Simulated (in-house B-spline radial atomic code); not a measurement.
**Bh⁶⁰⁺: ionisation energy by several methods**

Wanted: one ionisation energy, Bh⁶⁰⁺ to configuration [Kr] 4d10, up the ladder of functionals.

The numbers are computed with in-house B-spline radial atomic code version 1 (scalar-relativistic (X2C), several functionals, spin-polarised; spherical all-electron atom at the radial basis limit), except any that are marked as measured or tabulated.

### Step 1. The system

* element: bohrium (Z = 107)
* charge: +60
* electrons: 47
* configuration: [Kr] 4d10 4f1
* nucleus: Fermi, rms radius 5.973 fm

The outer shells:

[Kr] 4d10 4f1
```
[Kr] core
4d [↑↓][↑↓][↑↓][↑↓][↑↓]
4f [↑ ][  ][  ][  ][  ][  ][  ]
```

Where spins are not typed, each open shell is filled with up spins first.

The configuration is taken from the isoelectronic series.

### Step 2. OLYP, a GGA

Input settings:

```ini
Z = 107
electrons = 47.0
configuration = [Kr] 4d10 4f1
hamiltonian = x2c
method = optx,lyp
spin_polarised = True
nucleus = fermi
rms_radius = 5.973322202599964
mass_number = 270
atomic_mass = 270.133366
speed_of_light = 137.035999084
```

Results of the run (chosen fields of its result record, rounded):

```text
status: converged
scf [iteration, energy, orbital gradient]:
  - [1, -38661.279917, 14.2]
  - [2, -38820.2226896, 1.83]
  - [3, -38825.7531634, 0.73]
  - [4, -38826.6445159, 0.293]
  - [5, -38826.8057188, 0.0581]
  - [6, -38826.8128894, 0.000486]
  - [7, -38826.8128899, 1.04e-05]
  - [8, -38826.8128899, 3.51e-07]
energy [hartree]: {"total": -38826.8128899, "kinetic": 53819.4123269, "nuclear": -99784.1912105, "coulomb": 7661.70116306, "xc": -523.735169345}
orbitals [hartree, bohr; first row names the columns]:
  - ["name", "occ", "eps", "<r>", "<r^2>", "<1/r>", "r_max"]
  - ["1s up", 1.0, -6325.5005, 0.0096557, 0.00014005, 204.2, 0.0047926]
  - ["1s down", 1.0, -6325.5008, 0.0096557, 0.00014005, 204.2, 0.0047926]
  - ["2s up", 1.0, -1354.845, 0.043611, 0.0023345, 50.451, 0.037207]
  - ["2s down", 1.0, -1354.8409, 0.043611, 0.0023344, 50.451, 0.037207]
  - ["2p up", 3.0, -1091.2942, 0.042967, 0.0022904, 30.696, 0.032723]
  - ["2p down", 3.0, -1091.29, 0.042966, 0.0022903, 30.697, 0.032723]
  - ["3s up", 1.0, -444.71764, 0.11491, 0.015286, 17.265, 0.10756]
  - ["3s down", 1.0, -444.62777, 0.11489, 0.015281, 17.269, 0.10755]
  - ["3p up", 3.0, -373.13788, 0.12174, 0.01732, 12.13, 0.11323]
  - ["3p down", 3.0, -373.03484, 0.12171, 0.017313, 12.133, 0.11321]
  - ["3d up", 5.0, -320.52262, 0.11303, 0.014883, 10.566, 0.093926]
  - ["3d down", 5.0, -320.44058, 0.113, 0.014874, 10.568, 0.093908]
  - ["4s up", 1.0, -197.90537, 0.23612, 0.063089, 7.6395, 0.2321]
  - ["4s down", 1.0, -197.77731, 0.23618, 0.063118, 7.6352, 0.23212]
  - ["4p up", 3.0, -172.56086, 0.25429, 0.073539, 5.8579, 0.25065]
  - ["4p down", 3.0, -172.44859, 0.25436, 0.073577, 5.8548, 0.25068]
  - ["4d up", 5.0, -152.01748, 0.25679, 0.075631, 5.2118, 0.24996]
  - ["4d down", 5.0, -151.90411, 0.25689, 0.075686, 5.2087, 0.25001]
  - ["4f up", 1.0, -135.93149, 0.23549, 0.062649, 4.8723, 0.2039]
sum_r [bohr^k]: {"-1": 1013.857, "1": 7.256757, "2": 1.688724}
radius_at_0.001 [bohr]: 0.7553
radius_enclosing [bohr]: {"0.5": 0.1249, "0.9": 0.3075, "0.99": 0.4362}
slater [hartree]:
  F0(4d up,4d up): 3.4935
  F2(4d up,4d up): 1.763
  F4(4d up,4d up): 1.2007
  F0(4d up,4d down): 3.4928
  F2(4d up,4d down): 1.7628
  F4(4d up,4d down): 1.2006
  F0(4d up,4f up): 3.6125
  F2(4d up,4f up): 1.7834
  F4(4d up,4f up): 1.154
  G1(4d up,4f up): 1.7333
  G3(4d up,4f up): 1.2264
  G5(4d up,4f up): 0.91042
  F0(4d down,4d down): 3.4921
  F2(4d down,4d down): 1.7627
  F4(4d down,4d down): 1.2005
  F0(4d down,4f up): 3.6117
  F2(4d down,4f up): 1.7832
  F4(4d down,4f up): 1.1538
  F0(4f up,4f up): 3.838
  F2(4f up,4f up): 2.0786
  F4(4f up,4f up): 1.3689
  F6(4f up,4f up): 1.0059
ionisation_energy [hartree]: 137.691644
```

Run time: 0.35 s. Hardware: 1 thread, shared host.

The run also solves the next ion with the same method; the record keeps the difference, ionisation_energy. radius_at_0.001 is where the density falls to 0.001 electrons per bohr³.

Radial density 4πr²n(r) and outer radial functions P(r) = rR(r):

| r (bohr) | 4πr²n | 4d down | 4f up |
| --- | --- | --- | --- |
| 0.000948 | 85.06 | 0.0002 | 0.0000 |
| 0.00136 | 111.6 | 0.0004 | 0.0000 |
| 0.00195 | 140.5 | 0.0010 | 0.0000 |
| 0.00280 | 167.2 | 0.0025 | 0.0000 |
| 0.00401 | 183.8 | 0.0061 | 0.0000 |
| 0.00576 | 182.4 | 0.0149 | 0.0002 |
| 0.00826 | 162.2 | 0.0360 | 0.0006 |
| 0.0118 | 141.1 | 0.0838 | 0.0022 |
| 0.0170 | 151.3 | 0.1905 | 0.0078 |
| 0.0244 | 198.5 | 0.4008 | 0.0260 |
| 0.0350 | 220.4 | 0.7574 | 0.0807 |
| 0.0502 | 182.0 | 1.2122 | 0.2281 |
| 0.0719 | 185.0 | 1.4692 | 0.5646 |
| 0.103 | 202.1 | 0.9692 | 1.1709 |
| 0.148 | 112.9 | -0.5530 | 1.9112 |
| 0.212 | 104.2 | -2.0515 | 2.2308 |
| 0.305 | 74.03 | -1.9818 | 1.6413 |
| 0.437 | 10.14 | -0.7888 | 0.6347 |
| 0.627 | 0.1669 | -0.1089 | 0.0984 |
| 0.899 | 0.0001635 | -0.0036 | 0.0041 |

On the record's full grid the radial density has clear maxima near r = 0.0048, 0.035, 0.086, 0.25 bohr.

X-ray form factor of the spherical density:

| sinθ/λ (1/Å) | f (electrons) |
| --- | --- |
| 0 | 47.000 |
| 0.1 | 46.876 |
| 0.2 | 46.506 |
| 0.3 | 45.900 |
| 0.4 | 45.072 |
| 0.6 | 42.830 |
| 0.8 | 39.980 |
| 1 | 36.754 |
| 1.4 | 30.089 |
| 1.8 | 24.291 |
| 2.5 | 17.700 |
| 4 | 11.699 |
| 6 | 6.722 |

### Step 3. BP86, a GGA

Settings: those of step 2 with these lines changed.

```diff
@@ -4,3 +4,3 @@
 hamiltonian = x2c
-method = optx,lyp
+method = b88,p86
 spin_polarised = True
```

Result record:

```text
status: converged
iterations: 8
energy [hartree]: {"total": -38822.1810892, "kinetic": 53817.6225742, "nuclear": -99779.9455558, "coulomb": 7659.15159533, "xc": -519.009702988}
orbitals [hartree, bohr; first row names the columns]:
  - ["name", "occ", "eps", "<r>"]
  - ["1s up", 1.0, -6327.0651, 0.0096536]
  - ["1s down", 1.0, -6327.0652, 0.0096536]
  - ["2s up", 1.0, -1354.4922, 0.043607]
  - ["2s down", 1.0, -1354.4893, 0.043606]
  - ["2p up", 3.0, -1090.8568, 0.042963]
  - ["2p down", 3.0, -1090.8536, 0.042962]
  - ["3s up", 1.0, -444.44741, 0.11491]
  - ["3s down", 1.0, -444.36422, 0.11489]
  - ["3p up", 3.0, -372.85778, 0.12175]
  - ["3p down", 3.0, -372.76394, 0.12172]
  - ["3d up", 5.0, -320.17288, 0.11307]
  - ["3d down", 5.0, -320.09786, 0.11305]
  - ["4s up", 1.0, -197.73321, 0.23621]
  - ["4s down", 1.0, -197.61555, 0.23626]
  - ["4p up", 3.0, -172.40144, 0.25442]
  - ["4p down", 3.0, -172.29791, 0.25449]
  - ["4d up", 5.0, -151.8375, 0.257]
  - ["4d down", 5.0, -151.73439, 0.2571]
  - ["4f up", 1.0, -135.74184, 0.2357]
sum_r [bohr^k]: {"-1": 1013.826, "1": 7.2605, "2": 1.690722}
ionisation_energy [hartree]: 137.506136
```

It took 0.23 s on 1 thread, shared host.

### Step 4. RPBE, a GGA

Settings: those of step 3 with these lines changed.

```diff
@@ -4,3 +4,3 @@
 hamiltonian = x2c
-method = b88,p86
+method = rpbe,pbe
 spin_polarised = True
```

Result record:

```text
status: converged
iterations: 8
energy [hartree]: {"total": -38820.8168387, "kinetic": 53820.7510802, "nuclear": -99782.7001371, "coulomb": 7658.77420263, "xc": -517.641984474}
orbitals [hartree, bohr; first row names the columns]:
  - ["name", "occ", "eps", "<r>"]
  - ["1s up", 1.0, -6326.7183, 0.009653]
  - ["1s down", 1.0, -6326.7185, 0.009653]
  - ["2s up", 1.0, -1354.4682, 0.043606]
  - ["2s down", 1.0, -1354.4654, 0.043606]
  - ["2p up", 3.0, -1090.7138, 0.042967]
  - ["2p down", 3.0, -1090.7108, 0.042967]
  - ["3s up", 1.0, -444.43488, 0.11491]
  - ["3s down", 1.0, -444.35062, 0.11489]
  - ["3p up", 3.0, -372.81123, 0.12175]
  - ["3p down", 3.0, -372.71516, 0.12173]
  - ["3d up", 5.0, -320.14691, 0.11307]
  - ["3d down", 5.0, -320.07071, 0.11305]
  - ["4s up", 1.0, -197.73187, 0.23621]
  - ["4s down", 1.0, -197.61159, 0.23627]
  - ["4p up", 3.0, -172.39049, 0.25443]
  - ["4p down", 3.0, -172.28538, 0.25451]
  - ["4d up", 5.0, -151.83054, 0.25702]
  - ["4d down", 5.0, -151.72524, 0.25713]
  - ["4f up", 1.0, -135.73072, 0.23574]
sum_r [bohr^k]: {"-1": 1013.88, "1": 7.260924, "2": 1.690971}
ionisation_energy [hartree]: 137.493353
```

Wall time 0.23 s (1 thread, shared host).

### Step 5. BLYP, a GGA

Settings: those of step 4 with these lines changed.

```diff
@@ -4,3 +4,3 @@
 hamiltonian = x2c
-method = rpbe,pbe
+method = b88,lyp
 spin_polarised = True
```

Result record:

```text
status: converged
iterations: 8
energy [hartree]: {"total": -38820.8880734, "kinetic": 53816.292805, "nuclear": -99778.3850824, "coulomb": 7658.90348018, "xc": -517.699276129}
orbitals [hartree, bohr; first row names the columns]:
  - ["name", "occ", "eps", "<r>"]
  - ["1s up", 1.0, -6326.9412, 0.0096537]
  - ["1s down", 1.0, -6326.9414, 0.0096537]
  - ["2s up", 1.0, -1354.4736, 0.043608]
  - ["2s down", 1.0, -1354.4706, 0.043607]
  - ["2p up", 3.0, -1090.8403, 0.042964]
  - ["2p down", 3.0, -1090.8371, 0.042963]
  - ["3s up", 1.0, -444.41531, 0.11492]
  - ["3s down", 1.0, -444.33133, 0.1149]
  - ["3p up", 3.0, -372.83306, 0.12175]
  - ["3p down", 3.0, -372.73836, 0.12173]
  - ["3d up", 5.0, -320.15798, 0.11308]
  - ["3d down", 5.0, -320.08223, 0.11305]
  - ["4s up", 1.0, -197.6949, 0.2362]
  - ["4s down", 1.0, -197.57423, 0.23626]
  - ["4p up", 3.0, -172.36137, 0.25445]
  - ["4p down", 3.0, -172.25458, 0.25452]
  - ["4d up", 5.0, -151.80862, 0.25704]
  - ["4d down", 5.0, -151.70225, 0.25713]
  - ["4f up", 1.0, -135.72345, 0.23571]
sum_r [bohr^k]: {"-1": 1013.81, "1": 7.261119, "2": 1.691195}
ionisation_energy [hartree]: 137.487645
```

Run time: 0.21 s. Hardware: 1 thread, shared host.

### Step 6. SCAN, a meta-GGA

Settings: those of step 5 with these lines changed.

```diff
@@ -4,3 +4,3 @@
 hamiltonian = x2c
-method = b88,lyp
+method = scan,scan
 spin_polarised = True
```

Result record:

```text
status: converged
iterations: 7
energy [hartree]: {"total": -38817.8286211, "kinetic": 53795.260049, "nuclear": -99756.7939451, "coulomb": 7658.33104008, "xc": -514.625765026}
orbitals [hartree, bohr; first row names the columns]:
  - ["name", "occ", "eps", "<r>"]
  - ["1s up", 1.0, -6331.7119, 0.0096556]
  - ["1s down", 1.0, -6331.7122, 0.0096556]
  - ["2s up", 1.0, -1356.9076, 0.043596]
  - ["2s down", 1.0, -1356.9021, 0.043596]
  - ["2p up", 3.0, -1092.6075, 0.042964]
  - ["2p down", 3.0, -1092.6017, 0.042964]
  - ["3s up", 1.0, -445.76943, 0.11484]
  - ["3s down", 1.0, -445.67003, 0.11481]
  - ["3p up", 3.0, -373.77663, 0.12169]
  - ["3p down", 3.0, -373.65693, 0.12165]
  - ["3d up", 5.0, -320.70654, 0.1131]
  - ["3d down", 5.0, -320.60633, 0.11306]
  - ["4s up", 1.0, -198.32395, 0.23641]
  - ["4s down", 1.0, -198.16905, 0.2365]
  - ["4p up", 3.0, -172.8438, 0.2544]
  - ["4p down", 3.0, -172.70887, 0.25451]
  - ["4d up", 5.0, -151.99477, 0.25706]
  - ["4d down", 5.0, -151.85438, 0.2572]
  - ["4f up", 1.0, -135.65867, 0.23585]
sum_r [bohr^k]: {"-1": 1013.518, "1": 7.261529, "2": 1.691133}
ionisation_energy [hartree]: 137.39734
```

Wall time 0.33 s (1 thread, shared host).

Meta-GGA runs start from a PBE run whose iterations are not counted.

### Step 7. All methods side by side

| method | rung | total energy (hartree) | ΔSCF (eV) | −ε highest (eV) |
| --- | --- | --- | --- | --- |
| OLYP | GGA | -38826.8129 | 3746.78 | 3698.88 (4f up) |
| BP86 | GGA | -38822.1811 | 3741.73 | 3693.72 (4f up) |
| RPBE | GGA | -38820.8168 | 3741.38 | 3693.42 (4f up) |
| BLYP | GGA | -38820.8881 | 3741.23 | 3693.22 (4f up) |
| SCAN | meta-GGA | -38817.8286 | 3738.77 | 3691.46 (4f up) |

What this shows: For the ionisation energy the methods span 8.01 eV, from SCAN (3738.77 eV) to OLYP (3746.78 eV), which is 0.21 % of the mean. No tabulated value is at hand. Unless a run is two- or four-component, spin-orbit splitting is missing, and it is large in so heavy an atom.

Members of this set that are not shown: 2 used exact exchange with fractional occupations of an open shell, which is unsound here.

What each method cost (CPU seconds, one thread, shared host; runs marked * also made radial tables):

| method | CPU time |
| --- | --- |
| BLYP | 0.21 s |
| BP86* | 0.23 s |
| RPBE* | 0.23 s |
| SCAN | 0.33 s |
| OLYP* | 0.35 s |
